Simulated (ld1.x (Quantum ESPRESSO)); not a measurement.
# Pseudopotential generation for Re: PAW, LDA (PW92), part 2 of 2

Aim: build the potential from the settings below, then test how well it stands in for the atom: other configurations, scattering, ghost states and the plane-wave cutoff that it needs.

ld1.x (Quantum ESPRESSO) 7.5; LDA (PW92), scalar-relativistic. Step numbers count through all parts.

## 3. Transferability test

Re.test.in

```
 &input
   title='Re', zed=75., rel=1, dft='PW', iswitch=2,
   config='[Xe] 4f14 5d5 6s1.75 6p0.25'
 /
 &test
   file_pseudo='Re.UPF', nconf=10,
   configts(1)='5s2 5p6 5d5 6s1.75 6p0.25',
   configts(2)='5s2 5p6 5d5 6s2 6p0',
   configts(3)='5s2 5p6 5d5 6s1 6p0',
   configts(4)='5s2 5p6 5d5 6s0 6p0',
   configts(5)='5s2 5p6 5d3 6s0 6p0',
   configts(6)='5s2 5p5 5d5 6s2 6p0',
   configts(7)='5s2 5p6 5d5 6s1.5 6p0',
   configts(8)='5s2 5p6 5d4 6s2 6p0',
   configts(9)='5s2 5p6 5d5 6s1.75 6p0.25', lsdts(9)=1,
   configts(10)='5s2 5p6 5d5 6s2 6p0', lsdts(10)=1
 /
```

The run is started by

```sh
ld1.x < Re.test.in > Re.test.out
```

Re.test.out, the pseudopotential blocks:

```text
     ---------------------- Testing the pseudopotential ----------------------

     Re
     scalar relativistic calculation

     atomic number is 75.00   valence charge is 15.00
     dft =SLA  PW   NOGX NOGC   lsd =0 sic =0 latt =0  beta=0.20 tr2=1.0E-14
     mesh =1275 r(mesh) = 100.23444 xmin = -7.00 dx = 0.01250

     n l     nl             e AE (Ry)        e PS (Ry)    De AE-PS (Ry)
     1 0     5S   1( 2.00)       -6.31736       -6.31730       -0.00006
     2 1     5P   1( 6.00)       -3.50268       -3.50263       -0.00005
     3 2     5D   1( 5.00)       -0.43925       -0.43923       -0.00002
     2 0     6S   1( 1.75)       -0.47501       -0.47500       -0.00001
     3 1     6P   1( 0.25)       -0.12337       -0.12336       -0.00000

     eps = 4.6E-15  iter =  6

     Etot =  -33365.115453 Ry,  -16682.557727 Ha, -453955.521869 eV
     Etotps =  -775.445591 Ry,    -387.722796 Ha,  -10550.474749 eV

     Ekin =     291.973082 Ry,     145.986541 Ha,    3972.496157 eV
     Encl =    -552.665661 Ry,    -276.332831 Ha,   -7519.399384 eV
     Ehrt =     126.738888 Ry,      63.369444 Ha,    1724.370411 eV
     Ecxc =    -641.491900 Ry,    -320.745950 Ha,   -8727.941934 eV
     (Ecc =    -112.760454 Ry,     -56.380227 Ha,   -1534.184130 eV)

     ---------------------- End of pseudopotential test ----------------------

     ---------------------- Testing the pseudopotential ----------------------

     Re
     [...]
     n l     nl             e AE (Ry)        e PS (Ry)    De AE-PS (Ry)
     1 0     5S   1( 2.00)       -6.28474       -6.28490        0.00017
     2 1     5P   1( 6.00)       -3.47000       -3.47000        0.00001
     3 2     5D   1( 5.00)       -0.40942       -0.40935       -0.00007
     2 0     6S   1( 2.00)       -0.45235       -0.45240        0.00006
     3 1     6P   1( 0.00)       -0.10531       -0.10523       -0.00008

     eps = 1.7E-16  iter = 11

     Etot =  -33365.202720 Ry,  -16682.601360 Ha, -453956.709200 eV
     Etotps =  -775.532895 Ry,    -387.766448 Ha,  -10551.662576 eV
     dEtot_ae =      -0.087267 Ry
     dEtot_ps =      -0.087304 Ry,   Delta E=       0.000036 Ry

     [...]
     ---------------------- End of pseudopotential test ----------------------

     ---------------------- Testing the pseudopotential ----------------------

     Re
     [...]
     n l     nl             e AE (Ry)        e PS (Ry)    De AE-PS (Ry)
     1 0     5S   1( 2.00)       -6.86144       -6.86115       -0.00028
     2 1     5P   1( 6.00)       -4.04776       -4.04765       -0.00011
     3 2     5D   1( 5.00)       -0.97072       -0.97072        0.00001
     2 0     6S   1( 1.00)       -0.95503       -0.95493       -0.00010
     3 1     6P   1( 0.00)       -0.52633       -0.52644        0.00012

     eps = 7.3E-16  iter = 11

     Etot =  -33364.503888 Ry,  -16682.251944 Ha, -453947.201106 eV
     Etotps =  -774.833842 Ry,    -387.416921 Ha,  -10542.151475 eV
     dEtot_ae =       0.611565 Ry
     dEtot_ps =       0.611749 Ry,   Delta E=      -0.000185 Ry

     [...]
     ---------------------- End of pseudopotential test ----------------------

     ---------------------- Testing the pseudopotential ----------------------

     Re
     [...]
     n l     nl             e AE (Ry)        e PS (Ry)    De AE-PS (Ry)
     1 0     5S   1( 2.00)       -7.51490       -7.51432       -0.00058
     2 1     5P   1( 6.00)       -4.70057       -4.70032       -0.00025
     3 2     5D   1( 5.00)       -1.59687       -1.59684       -0.00003
     2 0     6S   1( 0.00)       -1.50179       -1.50169       -0.00010
     3 1     6P   1( 0.00)       -0.99775       -0.99807        0.00032

     eps = 1.0E-16  iter = 11

     Etot =  -33363.278556 Ry,  -16681.639278 Ha, -453930.529614 eV
     Etotps =  -773.608267 Ry,    -386.804134 Ha,  -10525.476680 eV
     dEtot_ae =       1.836897 Ry
     dEtot_ps =       1.837324 Ry,   Delta E=      -0.000427 Ry

     [...]
     ---------------------- End of pseudopotential test ----------------------

     ---------------------- Testing the pseudopotential ----------------------

     Re
     [...]
     n l     nl             e AE (Ry)        e PS (Ry)    De AE-PS (Ry)
     1 0     5S   1( 2.00)       -9.54593       -9.54545       -0.00048
     2 1     5P   1( 6.00)       -6.68581       -6.68680        0.00100
     3 2     5D   1( 3.00)       -3.39402       -3.39453        0.00051
     2 0     6S   1( 0.00)       -2.93258       -2.93233       -0.00026
     3 1     6P   1( 0.00)       -2.24340       -2.24714        0.00374

     eps = 2.0E-15  iter = 12

     Etot =  -33358.344511 Ry,  -16679.172255 Ha, -453863.398507 eV
     Etotps =  -768.672804 Ry,    -384.336402 Ha,  -10458.326279 eV
     dEtot_ae =       6.770942 Ry
     dEtot_ps =       6.772788 Ry,   Delta E=      -0.001845 Ry

     [...]
     ---------------------- End of pseudopotential test ----------------------

     ---------------------- Testing the pseudopotential ----------------------

     Re
     [...]
     n l     nl             e AE (Ry)        e PS (Ry)    De AE-PS (Ry)
     1 0     5S   1( 2.00)       -7.23146       -7.23536        0.00389
     2 1     5P   1( 5.00)       -4.37795       -4.38126        0.00331
     3 2     5D   1( 5.00)       -1.18584       -1.18656        0.00072
     2 0     6S   1( 2.00)       -1.04599       -1.04596       -0.00002
     3 1     6P   1( 0.00)       -0.57773       -0.57813        0.00040

     eps = 2.7E-15  iter = 16

     Etot =  -33361.296102 Ry,  -16680.648051 Ha, -453903.556946 eV
     Etotps =  -771.620794 Ry,    -385.810397 Ha,  -10498.435737 eV
     dEtot_ae =       3.819351 Ry
     dEtot_ps =       3.824797 Ry,   Delta E=      -0.005445 Ry

     [...]
     ---------------------- End of pseudopotential test ----------------------

     ---------------------- Testing the pseudopotential ----------------------

     Re
     [...]
     n l     nl             e AE (Ry)        e PS (Ry)    De AE-PS (Ry)
     1 0     5S   1( 2.00)       -6.56224       -6.56220       -0.00004
     2 1     5P   1( 6.00)       -3.74823       -3.74819       -0.00004
     3 2     5D   1( 5.00)       -0.68071       -0.68069       -0.00002
     2 0     6S   1( 1.50)       -0.69676       -0.69676       -0.00001
     3 1     6P   1( 0.00)       -0.30704       -0.30704       -0.00000

     eps = 1.2E-15  iter =  9

     Etot =  -33364.916190 Ry,  -16682.458095 Ha, -453952.810760 eV
     Etotps =  -775.246248 Ry,    -387.623124 Ha,  -10547.762543 eV
     dEtot_ae =       0.199263 Ry
     dEtot_ps =       0.199343 Ry,   Delta E=      -0.000081 Ry

     [...]
     ---------------------- End of pseudopotential test ----------------------

     ---------------------- Testing the pseudopotential ----------------------

     Re
     [...]
     n l     nl             e AE (Ry)        e PS (Ry)    De AE-PS (Ry)
     1 0     5S   1( 2.00)       -7.06834       -7.06919        0.00085
     2 1     5P   1( 6.00)       -4.24103       -4.24148        0.00044
     3 2     5D   1( 4.00)       -1.10998       -1.10998       -0.00000
     2 0     6S   1( 2.00)       -1.02477       -1.02507        0.00030
     3 1     6P   1( 0.00)       -0.56910       -0.56890       -0.00020

     eps = 1.9E-15  iter = 12

     Etot =  -33364.453995 Ry,  -16682.226998 Ha, -453946.522273 eV
     Etotps =  -774.784227 Ry,    -387.392113 Ha,  -10541.476429 eV
     dEtot_ae =       0.661458 Ry
     dEtot_ps =       0.661364 Ry,   Delta E=       0.000094 Ry

     [...]
     ---------------------- End of pseudopotential test ----------------------

     ---------------------- Testing the pseudopotential ----------------------

     Re
     [...]
     n l     nl             e AE (Ry)        e PS (Ry)    De AE-PS (Ry)
     1 0     5S   1( 1.00)       -6.35140       -6.35020       -0.00120
     2 1     5P   1( 3.00)       -3.55435       -3.55363       -0.00072
     3 2     5D   1( 5.00)       -0.50663       -0.50648       -0.00015
     2 0     6S   1( 1.00)       -0.52102       -0.52076       -0.00026
     3 1     6P   1( 0.25)       -0.14486       -0.14499        0.00013
     1 0     5S   2( 1.00)       -6.20893       -6.21000        0.00107
     2 1     5P   2( 3.00)       -3.37413       -3.37512        0.00099
     3 2     5D   2( 0.00)       -0.30146       -0.30171        0.00026
     2 0     6S   2( 0.75)       -0.38604       -0.38622        0.00017
     3 1     6P   2( 0.00)       -0.08457       -0.08452       -0.00004

     eps = 5.5E-15  iter = 20

     Etot =  -33365.381156 Ry,  -16682.690578 Ha, -453959.136937 eV
     Etotps =  -775.710871 Ry,    -387.855436 Ha,  -10554.084064 eV
     dEtot_ae =      -0.265703 Ry
     dEtot_ps =      -0.265280 Ry,   Delta E=      -0.000423 Ry

     [...]
     ---------------------- End of pseudopotential test ----------------------

     ---------------------- Testing the pseudopotential ----------------------

     Re
     [...]
     n l     nl             e AE (Ry)        e PS (Ry)    De AE-PS (Ry)
     1 0     5S   1( 1.00)       -6.32158       -6.32065       -0.00093
     2 1     5P   1( 3.00)       -3.52441       -3.52378       -0.00063
     3 2     5D   1( 5.00)       -0.47753       -0.47735       -0.00017
     2 0     6S   1( 1.00)       -0.49544       -0.49528       -0.00016
     3 1     6P   1( 0.00)       -0.12362       -0.12369        0.00007
     1 0     5S   2( 1.00)       -6.18107       -6.18237        0.00130
     2 1     5P   2( 3.00)       -3.34715       -3.34820        0.00106
     3 2     5D   2( 0.00)       -0.28339       -0.28363        0.00024
     2 0     6S   2( 1.00)       -0.38021       -0.38043        0.00022
     3 1     6P   2( 0.00)       -0.07966       -0.07957       -0.00008

     eps = 6.4E-15  iter = 16

     Etot =  -33365.443360 Ry,  -16682.721680 Ha, -453959.983266 eV
     Etotps =  -775.773106 Ry,    -387.886553 Ha,  -10554.930807 eV
     dEtot_ae =      -0.327907 Ry
     dEtot_ps =      -0.327514 Ry,   Delta E=      -0.000392 Ry

     [...]
     ---------------------- End of pseudopotential test ----------------------
```

Energies count from the reference configuration 5s2 5p6 5d5 6s1.75 6p0.25; the error is all-electron less pseudo. Spin-polarised rows fill open shells by Hund's rule and count from the unpolarised reference.

| valence configuration | charge | ΔE all-electron (eV) | error AE − PS (meV) |
| --- | --- | --- | --- |
| 5s2 5p6 5d5 6s2 6p0 | 0 | -1.187 | +0.5 |
| 5s2 5p6 5d5 6s1 6p0 | +1 | 8.321 | -2.5 |
| 5s2 5p6 5d5 6s0 6p0 | +2 | 24.992 | -5.8 |
| 5s2 5p6 5d3 6s0 6p0 | +4 | 92.123 | -25 |
| 5s2 5p5 5d5 6s2 6p0 | +1 | 51.965 | -74 |
| 5s2 5p6 5d5 6s1.5 6p0 | +0.5 | 2.711 | -1.1 |
| 5s2 5p6 5d4 6s2 6p0 | +1 | 9.000 | +1.3 |
| 5s2 5p6 5d5 6s1.75 6p0.25 (spin-polarised) | 0 | -3.615 | -5.8 |
| 5s2 5p6 5d5 6s2 6p0 (spin-polarised) | 0 | -4.461 | -5.3 |

## 4. Logarithmic derivatives

Taken from the files of the generation run. The phase is arctan(r·u′/u) with u = r·R, unwrapped, with energies in Ry. A pole is an energy at which the radial function vanishes at the test radius. The pseudo phase is shifted by a multiple of π to meet the all-electron one at the reference energy. Levels narrower than the energy grid can be missing from the poles. Left out: p, where the overlap operator is not positive , so their phases aren't trusted. The last column is the largest difference on the grid between −1 and +1 Ry.

| channel | radius (bohr) | reference (Ry) | poles AE | poles PS | window around the reference with phases within 0.05 rad (Ry) | largest difference near zero (rad) |
| --- | --- | --- | --- | --- | --- | --- |
| s | 2.26 | -0.48 | -6.24, 4.13 | -6.24, 4.16 | the whole range | 0.000 |
| d | 2.26 | -0.44 | 0.64 | 0.64 | the whole range | 0.000 |

Phases (rad) along the scan:

```tsv
E (Ry)	s AE	s PS	d AE	d PS
-8.00	1.383	1.383	1.409	1.409
-7.52	1.369	1.369	1.404	1.404
-7.04	1.343	1.343	1.398	1.398
-6.56	1.208	1.208	1.391	1.391
-6.08	-1.674	-1.674	1.383	1.383
-5.60	-1.743	-1.743	1.374	1.374
-5.12	-1.769	-1.769	1.363	1.363
-4.64	-1.790	-1.790	1.351	1.351
-4.16	-1.811	-1.811	1.336	1.336
-3.68	-1.835	-1.834	1.317	1.317
-3.20	-1.863	-1.863	1.291	1.291
-2.72	-1.900	-1.900	1.256	1.256
-2.24	-1.950	-1.950	1.203	1.203
-1.76	-2.023	-2.023	1.109	1.109
-1.28	-2.139	-2.139	0.895	0.895
-0.80	-2.349	-2.349	0.137	0.137
-0.32	-2.771	-2.771	-1.069	-1.069
0.16	-3.469	-3.469	-1.431	-1.431
0.64	-4.023	-4.022	-1.570	-1.570
1.12	-4.302	-4.301	-1.651	-1.651
1.60	-4.449	-4.449	-1.713	-1.713
2.08	-4.538	-4.538	-1.772	-1.772
2.56	-4.598	-4.598	-1.838	-1.838
3.04	-4.642	-4.641	-1.925	-1.926
3.52	-4.677	-4.675	-2.060	-2.062
4.00	-4.705	-4.704	-2.308	-2.317
4.48	-4.730	-4.728	-2.834	-2.861
4.96	-4.753	-4.751	-3.611	-3.645
```

## 5. Plane-wave convergence, by spherical Bessel functions

A separate test, outside the generator: the pseudo-atom's Hamiltonian at the reference potential is diagonalised in spherical Bessel functions j_l(qr) that vanish at 20 bohr, with q² up to the cutoff.

No cutoffs are read. The overlap operator is not positive in p (lowest eigenvalue -0.165), so the test is not defined there. The ghost test is not conclusive.

## 6. Outcome

The summary covers parts 1 to 2.

| quantity | value |
| --- | --- |
| cutoffs | not determined |
| bound ghosts | not determined |
| largest test error (AE − PS), unpolarised tests | -74 meV, for 5s2 5p5 5d5 6s2 6p0 |
| largest phase difference near zero energy, channels read | 0.000 rad |
| lowest eigenvalue of the overlap (Bessel basis) | -0.165 (p) |
| density cutoff estimated by the generator | 184 Ry |

What this shows: The overlap operator is not positive definite in p, so a plane-wave run would break down once the basis is large enough. The worst unpolarised test, 5s2 5p5 5d5 6s2 6p0, is off by 74 meV on 52.0 eV; by total energies transferability rates as fair. That test lies far up in energy; among those under 40 eV, nearer to bonding, the largest error is 5.8 meV. No cutoffs are read. Ghosts could not be judged. Near zero energy the phases of the channels with partial waves that could be evaluated agree within 0.001 rad. 

Cost: the calculation behind this needed 2.4 s of wall time on one thread of Arm Neoverse V2. The machine was shared with other jobs.
